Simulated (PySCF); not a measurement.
**GaNH4SO (SMILES [NH2][Ga]([OH])[SH]) at MP2/6-31G**

Aim: the vertical ionisation energy of GaNH4SO at MP2/6-31G, from 2 runs. The job is set up through a Python script.

The calculation is run with PySCF 2.14.0.

## 1. The molecule

GaNH4SO has 8 atoms, charge 0, and is taken as a singlet. As SMILES, `[NH2][Ga]([OH])[SH]`. Geometry: a GFN2-xTB relaxation, a rough one for these elements and not checked as a minimum. This is one conformer, not always the lowest.

Bond lengths: N1–Ga2 1.846 Å, Ga2–O3 1.746 Å, Ga2–S4 2.208 Å, N1–H5 1.014 Å, N1–H6 1.013 Å, O3–H7 0.954 Å, S4–H8 1.328 Å. Angles: N1–Ga2–O3 121.0°, N1–Ga2–S4 127.2°, O3–Ga2–S4 111.5°, Ga2–N1–H5 119.2°, Ga2–N1–H6 118.2°, Ga2–O3–H7 128.5°, Ga2–S4–H8 88.9°, H5–N1–H6 108.7°.

## 2. The energy at MP2/6-31G

The input, mol.xyz:

```xyz
8

N      1.594220     0.114850     0.530180
Ga    -0.177570     0.124760     0.012410
O     -0.790140    -1.054370    -1.120300
S     -1.708970     1.631610     0.520490
H      2.084160    -0.770140     0.601990
H      1.869490     0.701930     1.308170
H     -0.319460    -1.761780    -1.553990
H     -2.551730     1.013130    -0.298940
```

The input, calc.py:

```python
from pyscf import gto, mp

molecule = gto.M(
    atom='mol.xyz',
    charge=0,
    verbose=3,
    spin=0,
    basis='6-31g',
    max_memory=1860,
)

mf = molecule.RHF()
mf.conv_tol = 1e-10
mf.kernel()
if not mf.converged:
    mf = mf.newton().run(mf.mo_coeff, mf.mo_occ)

pt = mp.MP2(mf, frozen=16).run()
e_tot = pt.e_tot
print(f'total energy: {e_tot:.8f} hartree')
```

Command:

```bash
$ OMP_NUM_THREADS=1 python calc.py
```

The log of the run:

```text
converged SCF energy = -2452.08702586113
E(RMP2) = -2452.57967293918  E_corr = -0.492647078050191
E(SCS-RMP2) = -2452.55834708695  E_corr = -0.471321225811813
total energy: -2452.57967294 hartree
```

Wall time 2.2 s (1 thread of Arm Neoverse V1, shared host); peak memory 0.15 GiB.

## 3. The doublet cation

The input, run.py:

```python
from pyscf import gto, scf, mp

mol = gto.M(
    atom='''
N        1.594220       0.114850       0.530180
Ga      -0.177570       0.124760       0.012410
O       -0.790140      -1.054370      -1.120300
S       -1.708970       1.631610       0.520490
H        2.084160      -0.770140       0.601990
H        1.869490       0.701930       1.308170
H       -0.319460      -1.761780      -1.553990
H       -2.551730       1.013130      -0.298940
''',
    max_memory=1860,
    basis='6-31g',
    spin=1,
    charge=1,
    verbose=3,
)

mf = scf.UHF(mol)
mf.conv_tol = 1e-10
mf.kernel()
if not mf.converged:
    mf = mf.newton().run(mf.mo_coeff, mf.mo_occ)

pt = mp.MP2(mf, frozen=16).run()
etot = pt.e_tot
print('E(%s) = %.9f' % ('MP2', etot))
```

Command:

```bash
$ OMP_NUM_THREADS=1 python run.py
```

The log of the run:

```text
converged SCF energy = -2451.76575898694  <S^2> = 0.7590245  2S+1 = 2.0090042
E(UMP2) = -2452.23145711708  E_corr = -0.465698130142143
E(SCS-UMP2) = -2452.21107110964  E_corr = -0.445312122707664
E(MP2) = -2452.231457117
```

Run time: 2.7 s. Hardware: 1 thread of Arm Neoverse V1, shared host; peak memory 0.15 GiB.

## 4. Results

Level: MP2/6-31G, 16 core orbitals frozen.

| quantity | value |
| --- | --- |
| singlet GaNH4SO: total energy | -2452.57967 Eh |
| singlet GaNH4SO: dipole moment (Hartree–Fock density) | 3.61 D |
| singlet GaNH4SO: HOMO energy (Hartree–Fock orbitals) | -10.39 eV |
| singlet GaNH4SO: LUMO energy (Hartree–Fock orbitals) | 2.05 eV |
| singlet GaNH4SO: HOMO–LUMO gap (Hartree–Fock orbitals) | 12.44 eV |
| singlet GaNH4SO: correlation energy (16 core orbitals frozen) | -492.6 mEh |
| doublet cation: total energy | -2452.23146 Eh |
| doublet cation: HOMO energy (Hartree–Fock orbitals) (highest over α and β) | -14.86 eV |
| doublet cation: LUMO energy (Hartree–Fock orbitals) (lowest over α and β) | -6.95 eV |
| doublet cation: correlation energy (16 core orbitals frozen) | -465.7 mEh |
| doublet cation: ⟨S²⟩ of the reference determinant | 0.759 |
| vertical ionisation energy (to the doublet cation) | 9.475 eV |

In words: The vertical ionisation energy comes to 9.48 eV (914 kJ/mol). Mulliken charges (singlet GaNH4SO) of the mean-field density run from -1.12 on N1 to +1.23 on Ga2. Mulliken charges (doublet cation) of the mean-field density run from -0.92 on O3 to +1.21 on Ga2; they depend strongly on the basis.
